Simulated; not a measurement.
# YP: how the settings move a single-point run, part 2 of 2

Aim: see which settings change the result for YP, by how much, and at what cost. The cell is built on a prototype (CsCl type) and needn't be the phase found in nature.

Reference level DFT, HSE06, plane waves, PAW.

## Step 5: Variant: exchange pbe, correlation pbe, coeff 0.5, omega 0.5

File input.yaml:

```yaml
crystal:
  lattice:
    - [3.4760620265, 0.0, 0.0]
    - [0.0, 3.4760620265, 0.0]
    - [0.0, 0.0, 3.4760620265]
  atoms:
    - { symbol: "Y", position: [0.0, 0.0, 0.0] }
    - { symbol: P, position: [0.5, 0.5, 0.5] }
kpoints:
  mp_grid: { grid: [4, 4, 4] }
hamiltonian:
  xc: { exchange: pbe, correlation: pbe, exx: { coeff: 0.5, omega: 0.5 } }
scf:
  occupations: { method: fermi_dirac, width: 0.02 }
  n_extra_bands: 4
output:
  forces: true
  stress: true
  eigenvalues: true
```

Command:

```bash
dft run input.yaml --threads 4 --pin off --max-ram 3686MiB --backend cpu --events-out ev --progress --plain --runs-dir out
```

The log of the run (excerpt; [...] marks lines left out):

```text
Warning: output.stress: scf.convergence.dr2_threshold = 1e-7 eV (the SCF's general default) is looser than the 2e-10 eV advised for a printed stress (1e-10 eV for each atom of the cell: 2). What an SCF threshold leaves in a stress goes as its square root, and in the free energy as the [...]
Warning: output.stress: scf.exx.energy_threshold = 1e-6 eV is looser than the 2e-8 eV advised for a stress under a hybrid functional (1e-8 eV for each atom of the cell: 2). Every SCF of the exchange loop can meet its threshold on dr2 while the loop round them stops early: no threshold on [...]
Warning: RAYON_NUM_THREADS=4 ignored (pool sized by the plan → 4); use --threads N
scf.n_extra_bands = 4 over 8 filled bands (N_el = 16.0): the run solves 12 bands
[...]
Pseudopotentials: kind: paw
Pseudopotential: Y, paw, valence charge 11, recommended cutoff 420 eV (normal), Y.paw
Pseudopotential: P, paw, valence charge 5, recommended cutoff 420 eV (normal), P.paw
Functional definition: unnamed
[...]
Crystal: 2 atoms, lattice volume = 42.001 Å³
Basis set: ecut = 420 eV, 799 PW (Γ), exchange–correlation on 48×48×48 points (8 copies of the dense FFT grid, shifted against one another)
[...]
hybrid outer 3: dexx = +1.170e-8 eV, tail = 1.45e-8 eV, Δε = 2.71e-4 eV (about 8.34e-5 eV left of the loop's levels), ΔF = 4.54e-30 eV/Å (tail inf)
hybrid SCF converged: 3 outer / 12 inner (+6 warm-up), last move |dexx| = 1.17e-8 eV, tail = 1.45e-8 eV
Stability not checked: this state was not tested for a lower state beside it, because the functional holds exact exchange (a hybrid, or Hartree-Fock), whose exchange loop this test does not read (fock_operator; see scf.lower_state_search)
Free energy (F): -4612.500513 eV
Frozen-core exchange: fock
[...]
E sigma→0 (E₀):  -4612.499561 eV
Entropy (-TS):   -0.001904 eV (-0.952 meV/atom)
Fermi energy:    11.088429 eV
[...]
--- Forces (eV/Å), atoms counted from 1 ---
  atom   1  Y     -0.00000000     0.00000000     0.00000000
  atom   2  P      0.00000000    -0.00000000     0.00000000
[...]
--- Stress (GPa, compression-positive) ---
       -0.934648      -0.000000       0.000000
       -0.000000      -0.934648       0.000000
        0.000000       0.000000      -0.934648
  P = ⅓ Tr σ = -0.9346 GPa (-9.346 kbar)
--- Band table (eV; the first three rows and the last of 10) ---
  k-point 0: bands = ["-37.0032", "-14.3275", "-14.3275", "-14.3275", "-1.9357", "10.5742", "10.5742", "11.1470", "11.1470", "11.1470", "15.8473", "15.8473"]
[...]
```

Run time: 9 s. Hardware: 4 threads of Arm Neoverse N1, shared host; peak memory 0.63 GiB.

Total energies don't compare across a change of functional; pressure, gap, moments and forces, where computed, barely move. Cost: 18 SCF cycles against 36, 9 s against 20 s.

## Step 6: Variant: exchange pbe, correlation pbe, coeff 0.05

File input.yaml:

```yaml
crystal:
  lattice:
    - [3.4760620265, 0.0, 0.0]
    - [0.0, 3.4760620265, 0.0]
    - [0.0, 0.0, 3.4760620265]
  atoms:
    - { symbol: "Y", position: [0.0, 0.0, 0.0] }
    - { symbol: P, position: [0.5, 0.5, 0.5] }
kpoints:
  mp_grid: { grid: [4, 4, 4] }
hamiltonian:
  xc: { exchange: pbe, correlation: pbe, exx: { coeff: 0.05 } }
scf:
  occupations: { method: fermi_dirac, width: 0.02 }
  n_extra_bands: 4
output:
  forces: true
  stress: true
  eigenvalues: true
```

Command:

```bash
dft run input.yaml --threads 4 --pin off --max-ram 3686MiB --backend cpu --events-out ev --progress --plain --runs-dir out
```

The log of the run (excerpt; [...] marks lines left out):

```text
Warning: output.stress: scf.convergence.dr2_threshold = 1e-7 eV (the SCF's general default) is looser than the 2e-10 eV advised for a printed stress (1e-10 eV for each atom of the cell: 2). What an SCF threshold leaves in a stress goes as its square root, and in the free energy as the [...]
Warning: output.stress: scf.exx.energy_threshold = 1e-6 eV is looser than the 2e-8 eV advised for a stress under a hybrid functional (1e-8 eV for each atom of the cell: 2). Every SCF of the exchange loop can meet its threshold on dr2 while the loop round them stops early: no threshold on [...]
Warning: RAYON_NUM_THREADS=4 ignored (pool sized by the plan → 4); use --threads N
scf.n_extra_bands = 4 over 8 filled bands (N_el = 16.0): the run solves 12 bands
[...]
Pseudopotentials: kind: paw
Pseudopotential: Y, paw, valence charge 11, recommended cutoff 420 eV (normal), Y.paw
Pseudopotential: P, paw, valence charge 5, recommended cutoff 420 eV (normal), P.paw
Functional definition: unnamed
[...]
Crystal: 2 atoms, lattice volume = 42.001 Å³
Basis set: ecut = 420 eV, 799 PW (Γ), exchange–correlation on 48×48×48 points (8 copies of the dense FFT grid, shifted against one another)
[...]
SCF iter   3: F=-4607.100534 eV  HF=-4607.100534 eV  |F-HF|=3.34e-10  |Δ(HF+E_count)|=   8.30e-9  Δρ=1.40e-6  dr2=8.50e-10  ethr=3.21e-10  ⟨swp⟩=3.2  Hψ=237  notcnv=0  defer=1
[...]
hybrid outer 2: dexx = +2.586e-9 eV, tail = 1.91e-9 eV, Δε = 6.28e-4 eV (about 6.09e-5 eV left of the loop's levels)
hybrid SCF converged: 2 outer / 10 inner (+6 warm-up), last move |dexx| = 2.59e-9 eV, tail = 1.91e-9 eV
Stability not checked: this state was not tested for a lower state beside it, because the functional holds exact exchange (a hybrid, or Hartree-Fock), whose exchange loop this test does not read (fock_operator; see scf.lower_state_search)
Free energy (F): -4607.100534 eV
Frozen-core exchange: fock
[...]
E sigma→0 (E₀):  -4607.099519 eV
Entropy (-TS):   -0.002030 eV (-1.015 meV/atom)
Fermi energy:    10.852025 eV
[...]
--- Forces (eV/Å), atoms counted from 1 ---
  atom   1  Y      0.00000000     0.00000000     0.00000000
  atom   2  P      0.00000000    -0.00000000     0.00000000
[...]
--- Stress (GPa, compression-positive) ---
       -0.260708       0.000000       0.000000
        0.000000      -0.260708       0.000000
        0.000000       0.000000      -0.260708
  P = ⅓ Tr σ = -0.2607 GPa (-2.607 kbar)
--- Band table (eV; the first three rows and the last of 10) ---
  k-point 0: bands = ["-32.4414", "-11.9908", "-11.9908", "-11.9908", "-0.4253", "10.3053", "10.3053", "11.3427", "11.3427", "11.3427", "15.3155", "15.3155"]
[...]
```

Run time: 6.8 s. Hardware: 4 threads of Arm Neoverse N1, shared host; peak memory 0.61 GiB.

Total energies don't compare across a change of functional; the pressure goes from -0.9 to -0.3 GPa. At this fixed cell a higher pressure means that this functional prefers a larger volume than the reference. Cost: 16 SCF cycles against 36, 6.8 s against 20 s.

## Step 7: Variant: dispersion d3bj

File input.yaml:

```yaml
crystal:
  lattice:
    - [3.4760620265, 0.0, 0.0]
    - [0.0, 3.4760620265, 0.0]
    - [0.0, 0.0, 3.4760620265]
  atoms:
    - { symbol: "Y", position: [0.0, 0.0, 0.0] }
    - { symbol: P, position: [0.5, 0.5, 0.5] }
kpoints:
  mp_grid: { grid: [4, 4, 4] }
hamiltonian:
  xc: hse06
  dispersion: d3bj
scf:
  occupations: { method: fermi_dirac, width: 0.02 }
  n_extra_bands: 4
output:
  forces: true
  stress: true
  eigenvalues: true
```

Command:

```bash
dft run input.yaml --threads 4 --pin off --max-ram 3686MiB --backend cpu --events-out ev --progress --plain --runs-dir out
```

The log of the run (excerpt; [...] marks lines left out):

```text
Warning: output.stress: scf.convergence.dr2_threshold = 1e-7 eV (the SCF's general default) is looser than the 2e-10 eV advised for a printed stress (1e-10 eV for each atom of the cell: 2). What an SCF threshold leaves in a stress goes as its square root, and in the free energy as the [...]
Warning: output.stress: scf.exx.energy_threshold = 1e-6 eV is looser than the 2e-8 eV advised for a stress under a hybrid functional (1e-8 eV for each atom of the cell: 2). Every SCF of the exchange loop can meet its threshold on dr2 while the loop round them stops early: no threshold on [...]
Warning: RAYON_NUM_THREADS=4 ignored (pool sized by the plan → 4); use --threads N
scf.n_extra_bands = 4 over 8 filled bands (N_el = 16.0): the run solves 12 bands
[...]
Pseudopotentials: kind: paw
Pseudopotential: Y, paw, valence charge 11, recommended cutoff 420 eV (normal), Y.paw
Pseudopotential: P, paw, valence charge 5, recommended cutoff 420 eV (normal), P.paw
Functional definition: HSE06
[...]
Crystal: 2 atoms, lattice volume = 42.001 Å³
Basis set: ecut = 420 eV, 799 PW (Γ), exchange–correlation on 48×48×48 points (8 copies of the dense FFT grid, shifted against one another)
[...]
exact exchange: an outer loop of this run ended on a state whose frontier levels can be filled otherwise, and a further loop was made from that state with electrons moved between them. It converged no lower than the two loops' stops tell apart, in 12 SCF iterations, so its state is not used
hybrid SCF converged: 2 outer / 10 inner (+7 warm-up), last move |dexx| = 4.45e-7 eV, tail = 1.06e-8 eV
Stability not checked: this state was not tested for a lower state beside it, because the functional holds exact exchange (a hybrid, or Hartree-Fock), whose exchange loop this test does not read (fock_operator; see scf.lower_state_search)
Free energy (F): -4610.727217 eV
Frozen-core exchange: fock
[...]
E sigma→0 (E₀):  -4610.726240 eV
Entropy (-TS):   -0.001954 eV (-0.977 meV/atom)
Fermi energy:    11.073017 eV
[...]
--- Forces (eV/Å), atoms counted from 1 ---
  atom   1  Y     -0.00000000     0.00000000    -0.00000000
  atom   2  P     -0.00000000    -0.00000000     0.00000000
[...]
--- Stress (GPa, compression-positive) ---
       -5.441474       0.000000       0.000000
        0.000000      -5.441474       0.000000
        0.000000       0.000000      -5.441474
  P = ⅓ Tr σ = -5.4415 GPa (-54.415 kbar)
--- Band table (eV; the first three rows and the last of 10) ---
  k-point 0: bands = ["-35.0598", "-13.5308", "-13.5308", "-13.5308", "-1.5906", "10.5246", "10.5246", "11.1198", "11.1198", "11.1198", "15.7537", "15.7537"]
[...]
```

Run time: 20 s. Hardware: 4 threads of Arm Neoverse N1, shared host; peak memory 0.61 GiB.

The energy moves by -575.2 meV/atom, nearly all of it the dispersion term itself (-575.2 meV/atom); that offset belongs to the model and is no gain or loss of stability; the pressure goes from -0.9 to -5.4 GPa.

## Step 8: Side by side

This closing draws on all 2 parts.

```tsv
run	ending	energy change	pressure (GPa)	gap (eV)	force (eV/Å)	cycles	time
reference	converged	0	-0.9	0.00	0.00	36	20 s
1: xc cam_b3lyp	converged	not comparable	0.7	0.00	0.00	32	11 s
2: exchange pbe, correlation pbe, coeff 0.75, omega 0.3	converged	not comparable	-1.3	0.00	0.00	34	11 s
3: exchange pbe, correlation pbe, coeff 0.5, omega 0.5	converged	not comparable	-0.9	0.00	0.00	18	9 s
4: exchange pbe, correlation pbe, coeff 0.05	converged	not comparable	-0.3	0.00	0.00	16	6.8 s
5: dispersion d3bj	converged	-575.2 meV/atom (offset of the dispersion model)	-5.4	0.00	0.00	36	20 s
```

Residual by cycle in the longest SCF loop of each run; runs are numbered as in the table. The quantity is the density residual dr2, in eV.

```tsv
cycle	reference	run 1	run 2	run 3	run 4	run 5
1	6.7e-4	7.3e-5	5.7e-5	0.00188	0.0285	6.7e-4
2	5.7e-4	9.4e-6	5.1e-6	2.5e-4	0.0101	5.7e-4
3	1.4e-4	9.5e-6	4.1e-6	2.4e-5	0.00226	1.4e-4
4	3.6e-4	9.4e-6	1.9e-6	1.3e-6	7.7e-4	3.6e-4
5	1.9e-5	4.0e-6	3.4e-7	5.6e-8	1.8e-4	1.9e-5
6	4.3e-5	3.8e-7	1.8e-7	4.6e-10	3.8e-5	4.3e-5
7	4.2e-6	3.4e-7	5.6e-8	-	1.9e-7	4.2e-6
8	6.4e-6	9.6e-8	1.6e-8	-	-	6.4e-6
9	3.8e-6	2.3e-8	4.4e-9	-	-	3.8e-6
10	3.3e-7	2.2e-8	-	-	-	3.3e-7
11	-	3.2e-9	-	-	-	-
```

What this shows: Of the variants the dearest is «dispersion d3bj» (20 s), the cheapest «exchange pbe, correlation pbe, coeff 0.05» (6.8 s), on a shared host.
